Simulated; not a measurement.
# Na3SCl: response at fixed volumes

This session takes Na3SCl and sets out to find the volume at zero pressure and compute its response at set volumes.

Program: an electronic-structure code. Level of theory: DFT PBE, scalar-relativistic, plane waves, PAW. These are calculated values, not measurements.

**1. Starting point**

It takes space group Pm-3m (No. 221, cubic). The conventional cell has a = 5.660 Å, b = 5.660 Å, c = 5.660 Å, α = 90.00°, β = 90.00°, γ = 90.00°. S (site symmetry m-3m) is surrounded by 12 Na at 4.00 Å. Cl (site symmetry m-3m) has 6 Na at 2.83 Å as nearest neighbours. Around Na (site symmetry 4/mmm) lie 2 Cl at 2.83 Å and 4 S at 4.00 Å and 8 Na at 4.00 Å.

As a file:

```xyz
5
Lattice="5.6600 0.0000 0.0000 0.0000 5.6600 0.0000 0.0000 0.0000 5.6600" Properties=species:S:1:pos:R:3 pbc="T T T"
S     0.0000    0.0000    0.0000
Cl    2.8300    2.8300    2.8300
Na    2.8300    2.8300    0.0000
Na    2.8300    0.0000    2.8300
Na    0.0000    2.8300    2.8300
```

The cell was made up by rule, so the compound may not exist in this form.

This is a trial structure, the antiperovskite prototype, and another one may lie lower.

**2. Coarse point 1 of the search for the rest volume**

File input.yaml:

```yaml
crystal:
  lattice:
    - [5.66, 0.0, 0.0]
    - [0.0, 5.66, 0.0]
    - [0.0, 0.0, 5.66]
  atoms:
    - { symbol: S, position: [0.0, 0.0, 0.0] }
    - { symbol: Cl, position: [0.5, 0.5, 0.5] }
    - { symbol: Na, position: [0.5, 0.5, 0.0] }
    - { symbol: Na, position: [0.5, 0.0, 0.5] }
    - { symbol: Na, position: [0.0, 0.5, 0.5] }
basis:
  ecutwfc: 420
kpoints:
  mp_grid: { grid: [4, 4, 4] }
hamiltonian:
  xc: pbe
scf:
  occupations: { method: gaussian, width: 0.05 }
output:
  forces: true
  stress: true
  eigenvalues: true
```

Run with:

```console
> dft run input.yaml --threads 1 --pin off --max-ram 1228MiB --backend cpu --events-out ev --progress --plain --runs-dir out
```

Standard output, shortened:

```text
[...]
SCF converged after 7 iterations
Free energy (F): -6445.111802 eV
[...]
E sigma→0 (E₀):  -6445.111802 eV
Fermi energy:    1.189992 eV
[...]
--- Forces (eV/Å), atoms counted from 1 ---
  atom   1  S     -0.00000000    -0.00000000    -0.00000000
  atom   2  Cl    -0.00000000     0.00000000     0.00000000
  atom   3  Na    -0.00000000    -0.00000000    -0.00000000
  atom   4  Na     0.00000000    -0.00000000     0.00000000
  atom   5  Na     0.00000000     0.00000000     0.00000000
[...]
--- Stress (GPa, compression-positive) ---
       -3.708848       0.000000       0.000000
        0.000000      -3.708848       0.000000
        0.000000       0.000000      -3.708848
  P = ⅓ Tr σ = -3.7088 GPa (-37.088 kbar)
--- Band table (eV; the first three rows and the last of 10) ---
  k-point 0: bands = ["-51.9353", "-51.9346", "-51.9346", "-23.8521", "-23.8521", "-23.8521", "-23.8420", "-23.8420", "-23.8420", "-23.8398", "-23.8398", "-23.8398", "-15.2316", "-8.7343", "-3.6077", "-3.6077", "-3.6077", "0.8790", "0.8790", "0.8790", "1.4206", "4.3301", "4.3301", [...]
[...]
```

It took 5.8 s on 1 thread of Arm Neoverse N1, shared host; peak memory 0.37 GiB.

**3. Coarse point 2 of the search for the rest volume**

input.yaml: that of step 2 with these lines changed.

```diff
@@ -2,5 +2,5 @@
   lattice:
-    - [5.66, 0.0, 0.0]
-    - [0.0, 5.66, 0.0]
-    - [0.0, 0.0, 5.66]
+    - [5.6010773929, 0.0, 0.0]
+    - [0.0, 5.6010773929, 0.0]
+    - [0.0, 0.0, 5.6010773929]
   atoms:
```

Run with:

```console
> dft run input.yaml --threads 1 --pin off --max-ram 1228MiB --backend cpu --events-out ev --progress --plain --runs-dir out
```

Standard output, shortened:

```text
[...]
SCF converged after 10 iterations
Free energy (F): -6445.239974 eV
[...]
E sigma→0 (E₀):  -6445.239974 eV
Fermi energy:    1.340316 eV
[...]
--- Forces (eV/Å), atoms counted from 1 ---
  atom   1  S     -0.00000000     0.00000000     0.00000000
  atom   2  Cl     0.00000000    -0.00000000     0.00000000
  atom   3  Na     0.00000000    -0.00000000     0.00000000
  atom   4  Na     0.00000000    -0.00000000     0.00000000
  atom   5  Na     0.00000000    -0.00000000     0.00000000
[...]
--- Stress (GPa, compression-positive) ---
       -3.614770      -0.000000       0.000000
       -0.000000      -3.614770       0.000000
        0.000000       0.000000      -3.614770
  P = ⅓ Tr σ = -3.6148 GPa (-36.148 kbar)
--- Band table (eV; the first three rows and the last of 10) ---
  k-point 0: bands = ["-51.7345", "-51.7338", "-51.7338", "-23.6541", "-23.6541", "-23.6541", "-23.6408", "-23.6408", "-23.6408", "-23.6390", "-23.6390", "-23.6390", "-15.1428", "-8.6195", "-3.5116", "-3.5116", "-3.5116", "0.9972", "0.9972", "0.9972", "1.6026", "4.5261", "4.5261", "7.2375"]
[...]
```

Run time: 5.6 s. Hardware: 1 thread of Arm Neoverse N1, shared host; peak memory 0.37 GiB.

**4. Coarse point 3 of the search for the rest volume**

input.yaml: that of step 3 with these lines changed.

```diff
@@ -2,5 +2,5 @@
   lattice:
-    - [5.6010773929, 0.0, 0.0]
-    - [0.0, 5.6010773929, 0.0]
-    - [0.0, 0.0, 5.6010773929]
+    - [5.1995796566, 0.0, 0.0]
+    - [0.0, 5.1995796566, 0.0]
+    - [0.0, 0.0, 5.1995796566]
   atoms:
```

Run with:

```console
> dft run input.yaml --threads 1 --pin off --max-ram 1228MiB --backend cpu --events-out ev --progress --plain --runs-dir out
```

Standard output, shortened:

```text
[...]
SCF converged after 7 iterations
Free energy (F): -6445.881549 eV
[...]
E sigma→0 (E₀):  -6445.881549 eV
Fermi energy:    2.593872 eV
[...]
--- Forces (eV/Å), atoms counted from 1 ---
  atom   1  S     -0.00000000     0.00000000    -0.00000000
  atom   2  Cl     0.00000000    -0.00000000     0.00000000
  atom   3  Na     0.00000000    -0.00000000    -0.00000000
  atom   4  Na     0.00000000    -0.00000000     0.00000000
  atom   5  Na     0.00000000     0.00000000    -0.00000000
[...]
--- Stress (GPa, compression-positive) ---
       -1.752499       0.000000       0.000000
        0.000000      -1.752499       0.000000
        0.000000       0.000000      -1.752499
  P = ⅓ Tr σ = -1.7525 GPa (-17.525 kbar)
--- Band table (eV; the first three rows and the last of 10) ---
  k-point 0: bands = ["-50.1765", "-50.1740", "-50.1740", "-22.1275", "-22.1275", "-22.1275", "-22.0775", "-22.0775", "-22.0775", "-22.0766", "-22.0766", "-22.0766", "-14.3509", "-7.6974", "-2.6368", "-2.6368", "-2.6368", "1.9730", "1.9730", "1.9730", "3.1352", "6.0345", "6.0345", "8.7074"]
[...]
```

It took 3.9 s on 1 thread of Arm Neoverse N1, shared host; peak memory 0.34 GiB.

**5. Coarse point 4 of the search for the rest volume**

input.yaml: that of step 4 with these lines changed.

```diff
@@ -2,5 +2,5 @@
   lattice:
-    - [5.1995796566, 0.0, 0.0]
-    - [0.0, 5.1995796566, 0.0]
-    - [0.0, 0.0, 5.1995796566]
+    - [5.02253382, 0.0, 0.0]
+    - [0.0, 5.02253382, 0.0]
+    - [0.0, 0.0, 5.02253382]
   atoms:
```

Run with:

```console
> dft run input.yaml --threads 1 --pin off --max-ram 1228MiB --backend cpu --events-out ev --progress --plain --runs-dir out
```

Standard output, shortened:

```text
[...]
SCF converged after 7 iterations
Free energy (F): -6445.955832 eV
[...]
E sigma→0 (E₀):  -6445.955832 eV
Fermi energy:    3.305037 eV
[...]
--- Forces (eV/Å), atoms counted from 1 ---
  atom   1  S     -0.00000000     0.00000000    -0.00000000
  atom   2  Cl     0.00000000     0.00000000    -0.00000000
  atom   3  Na     0.00000000    -0.00000000    -0.00000000
  atom   4  Na    -0.00000000    -0.00000000    -0.00000000
  atom   5  Na     0.00000000    -0.00000000    -0.00000000
[...]
--- Stress (GPa, compression-positive) ---
        0.230649       0.000000       0.000000
       -0.000000       0.230649       0.000000
        0.000000       0.000000       0.230649
  P = ⅓ Tr σ = 0.2306 GPa (2.306 kbar)
--- Band table (eV; the first three rows and the last of 10) ---
  k-point 0: bands = ["-49.3679", "-49.3636", "-49.3636", "-21.3427", "-21.3427", "-21.3427", "-21.2644", "-21.2644", "-21.2644", "-21.2637", "-21.2637", "-21.2637", "-13.8732", "-7.1966", "-2.0970", "-2.0970", "-2.0970", "2.5222", "2.5222", "2.5222", "4.0144", "6.8131", "6.8131", "9.4193"]
[...]
```

It took 4 s on 1 thread of Arm Neoverse N1, shared host; peak memory 0.33 GiB.

Symmetry fixes shape and atoms, so only the volume is sought, on a coarse mesh:

```
try  volume (Å³/atom)  pressure (GPa)
  1            36.264           -3.71
  2            35.143           -3.61
  3            28.115           -1.75
  4            25.340            0.23
```

**6. Single point at 1.058 V0**

File input.yaml:

```yaml
crystal:
  lattice:
    - [5.1178, 0.0, 0.0]
    - [0.0, 5.1178, 0.0]
    - [0.0, 0.0, 5.1178]
  atoms:
    - { symbol: S, position: [0.0, 0.0, 0.0] }
    - { symbol: Cl, position: [0.5, 0.5, 0.5] }
    - { symbol: Na, position: [0.5, 0.5, 0.0] }
    - { symbol: Na, position: [0.5, 0.0, 0.5] }
    - { symbol: Na, position: [0.0, 0.5, 0.5] }
basis:
  ecutwfc: 420
kpoints:
  mp_grid: { grid: [6, 6, 6] }
hamiltonian:
  xc: pbe
scf:
  occupations: { method: gaussian, width: 0.02 }
output:
  forces: true
  stress: true
  eigenvalues: true
```

Run with:

```console
> dft run input.yaml --threads 1 --pin off --max-ram 1228MiB --backend cpu --events-out ev --progress --plain --runs-dir out
```

Standard output, shortened:

```text
Warning: RAYON_NUM_THREADS=1 ignored (pool sized by the plan → 1); use --threads N
[...]
Pseudopotentials: kind: paw
Pseudopotential: S, paw, valence charge 6, recommended cutoff 420 eV (normal), S.paw
Pseudopotential: Cl, paw, valence charge 7, recommended cutoff 420 eV (normal), Cl.paw
Pseudopotential: Na, paw, valence charge 9, recommended cutoff 420 eV (normal), Na.paw
Functional definition: PBE
[...]
Crystal: 5 atoms, lattice volume = 134.045 Å³
Basis set: ecut = 420 eV, 2601 PW (Γ), exchange–correlation on 72×72×72 points (8 copies of the dense FFT grid, shifted against one another)
Bands: 25, of which v1, the nominal top of the filled ones, is band 20 counted from 1 (19 counted from 0)
Symmetry: 48 space group operations
Space group: Pm-3m (ITA 221), of the structure as read, at distance tolerance 5.1e-5 Å
k-points: 20 of 216
[...]
SCF iter   1: F=—  HF=-6445.942739 eV  |F-HF|=—  |Δ(HF+E_count)|=         —  Δρ=1.31e-3  dr2=8.20e-3  ethr=1.77e-3  ⟨swp⟩=6.8  Hψ=2194  notcnv=0
[...]
SCF iter   7: F=-6445.940578 eV  HF=-6445.940578 eV  |F-HF|=8.45e-9  |Δ(HF+E_count)|=   8.64e-8  Δρ=2.14e-6  dr2=9.02e-9  ethr=2.50e-10  ⟨swp⟩=4.7  Hψ=1682  notcnv=0
[...]
SCF converged after 7 iterations
Free energy (F): -6445.940578 eV
[...]
E sigma→0 (E₀):  -6445.940578 eV
Fermi energy:    2.904022 eV
[...]
--- Forces (eV/Å), atoms counted from 1 ---
  atom   1  S     -0.00000000    -0.00000000     0.00000000
  atom   2  Cl     0.00000000     0.00000000    -0.00000000
  atom   3  Na    -0.00000000    -0.00000000    -0.00000000
  atom   4  Na    -0.00000000    -0.00000000     0.00000000
  atom   5  Na     0.00000000     0.00000000    -0.00000000
[...]
--- Stress (GPa, compression-positive) ---
       -0.963029       0.000000       0.000000
        0.000000      -0.963029       0.000000
        0.000000       0.000000      -0.963029
  P = ⅓ Tr σ = -0.9630 GPa (-9.630 kbar)
--- Band table (eV; the first three rows and the last of 20) ---
[... band rows left out ...]
[...]
```

Run time: 6.4 s. Hardware: 1 thread of Arm Neoverse N1, shared host; peak memory 0.36 GiB.

**7. A run with other settings**

input.yaml: that of step 6 with these lines changed.

```diff
@@ -6,3 +6,3 @@
   atoms:
-    - { symbol: S, position: [0.0, 0.0, 0.0] }
+    - { symbol: S, position: [0.0, 0.0, 0.0], spin: 2.0 }
     - { symbol: Cl, position: [0.5, 0.5, 0.5] }
@@ -19,5 +19,6 @@
   occupations: { method: gaussian, width: 0.02 }
+  max_iter: 50
 output:
   forces: true
+  eigenvalues: true
   stress: true
-  eigenvalues: true
```

Run with:

```console
> dft run input.yaml --threads 1 --pin off --max-ram 1228MiB --backend cpu --events-out ev --progress --plain --runs-dir out
```

Standard output:

```text
Error: inconsistent input (magnetization.spin_polarized): false but per-atom `spin:`, `per_species`, `initial_magnetization`, `magnetic_field`, or `spin_locking` is set
```

It took 0.04 s on 1 thread of Arm Neoverse N1, shared host; peak memory 0.03 GiB.

**8. Diagnosis**

The run ended at the input check. It says: «inconsistent input (magnetization.spin_polarized): false but per-atom `spin:`, `per_species`, `initial_magnetization`, `magnetic_field`, or `spin_locking` is set»

Moments need two spin channels, and the input asks for one.

Remedy: make the spin settings agree.

**9. Elastic constants at 1.058 V0**

input.yaml: that of step 6 with these lines changed.

```diff
@@ -18,3 +18,3 @@
 scf:
-  occupations: { method: gaussian, width: 0.02 }
+  occupations: { method: fixed }
 output:
@@ -23 +23,4 @@
   eigenvalues: true
+elastic:
+  mode: relaxed_ion
+  stencil: two_point
```

Run with:

```console
> dft run input.yaml --threads 1 --pin off --max-ram 1228MiB --backend cpu --events-out ev --progress --plain --runs-dir out
```

Standard output, shortened:

```text
Warning: RAYON_NUM_THREADS=1 ignored (pool sized by the plan → 1); use --threads N
[...]
Pseudopotentials: kind: paw
Pseudopotential: S, paw, valence charge 6, recommended cutoff 420 eV (normal), S.paw
Pseudopotential: Cl, paw, valence charge 7, recommended cutoff 420 eV (normal), Cl.paw
Pseudopotential: Na, paw, valence charge 9, recommended cutoff 420 eV (normal), Na.paw
Functional definition: PBE
[...]
Crystal: 5 atoms, lattice volume = 134.045 Å³
Basis set: ecut = 420 eV, 2601 PW (Γ), exchange–correlation on 72×72×72 points (8 copies of the dense FFT grid, shifted against one another)
Bands: 25, of which v1, the nominal top of the filled ones, is band 20 counted from 1 (19 counted from 0)
Symmetry: 48 space group operations
Space group: Pm-3m (ITA 221), of the structure as read, at distance tolerance 5.1e-5 Å
k-points: 20 of 216
[...]
  moduli (Voigt/Reuss/Hill, GPa): K = 18.54/18.54/18.54   G = 12.80/6.01/9.41   E = 24.14   ν = 0.283
  mechanically stable: yes (min eigenvalue of sym C = 3.98 GPa)
  strain η (Voigt 11):  stress-route row diagonal C_11 = 53.24 GPa, energy-path curvature d²(F+E_count+ΔE)/dδ²/Ω₀ = 53.20 GPa
         δ    σ_11 (GPa)             F (eV)   n_scf  n_hpsi   n_pw
    -2.000e-3       0.8555       -6445.9421014      10   19639   2630   relax 0 steps, max|allowed force component| 5.85e-29 eV/Å
     2.000e-3       1.0685       -6445.9388788      10   19721   2638   relax 0 steps, max|allowed force component| 4.10e-29 eV/Å
  strain η (Voigt 23):  stress-route row diagonal C_44 = 3.98 GPa, energy-path curvature d²(F+E_count+ΔE)/dδ²/Ω₀ = 3.49 GPa
         δ    σ_23 (GPa)             F (eV)   n_scf  n_hpsi   n_pw
    -2.000e-3      -0.0080       -6445.9405739       9   25881   2634   relax 0 steps, max|allowed force component| 3.47e-30 eV/Å
     2.000e-3       0.0080       -6445.9405739       9   24616   2634   relax 0 steps, max|allowed force component| 5.32e-30 eV/Å
```

Wall time 77 s (1 thread of Arm Neoverse N1, shared host); peak memory 0.45 GiB.

The cell stands under -1.0 GPa, so these are stress–strain coefficients at that pressure.

Derived from the tensor and the density, 1.691 g/cm³, with v_l = √((B+4G/3)/ρ), v_t = √(G/ρ), v_m = [(2/v_t³+1/v_l³)/3]^(−1/3) and Θ = (ħ/k_B)·v_m·(6π²n/V)^(1/3):

| quantity | value |
| --- | --- |
| bulk modulus B | 18.5 GPa |
| shear modulus G | 9.4 GPa |
| B/G | 1.97 |
| universal anisotropy index | 5.64 |
| sound speeds v_l, v_t | 4288, 2359 m/s |
| Debye temperature Θ | 262 K |

Young's modulus by Cartesian direction:

```
direction  E (GPa)
(1, 0, 0)       53
(0, 1, 0)       53
(0, 0, 1)       53
(1, 1, 0)       14
(1, 0, 1)       14
(0, 1, 1)       14
(1, 1, 1)       11
```

**10. Summary of results**

```
                                            quantity                     value
reference volume V0, last point of the coarse search  25.34 Å³/atom at 0.2 GPa
                           pressure, gap at 1.058 V0         -1.0 GPa, 1.24 eV
                         C11, C12, C44 (relaxed-ion)              53, 1, 4 GPa
                        B, G, E (Hill) (relaxed-ion)             19, 9, 24 GPa
                         Poisson ratio (relaxed-ion)                      0.28
                                   Debye temperature                     262 K
  step 7, run with starting moments (against step 6)                   refused
```

What this shows: It is stable against strain: the least eigenvalue of C is 4 GPa. B/G = 1.97 lies over 1.75, which by Pugh's rule of thumb suggests ductile behaviour (a rule drawn from metals; insulators like this are brittle in practice); Young's modulus ranges from about 11 to 53 GPa with direction.

These are semilocal Kohn-Sham gaps, which aren't the measured quantity. Such gaps usually fall short of the measured ones.
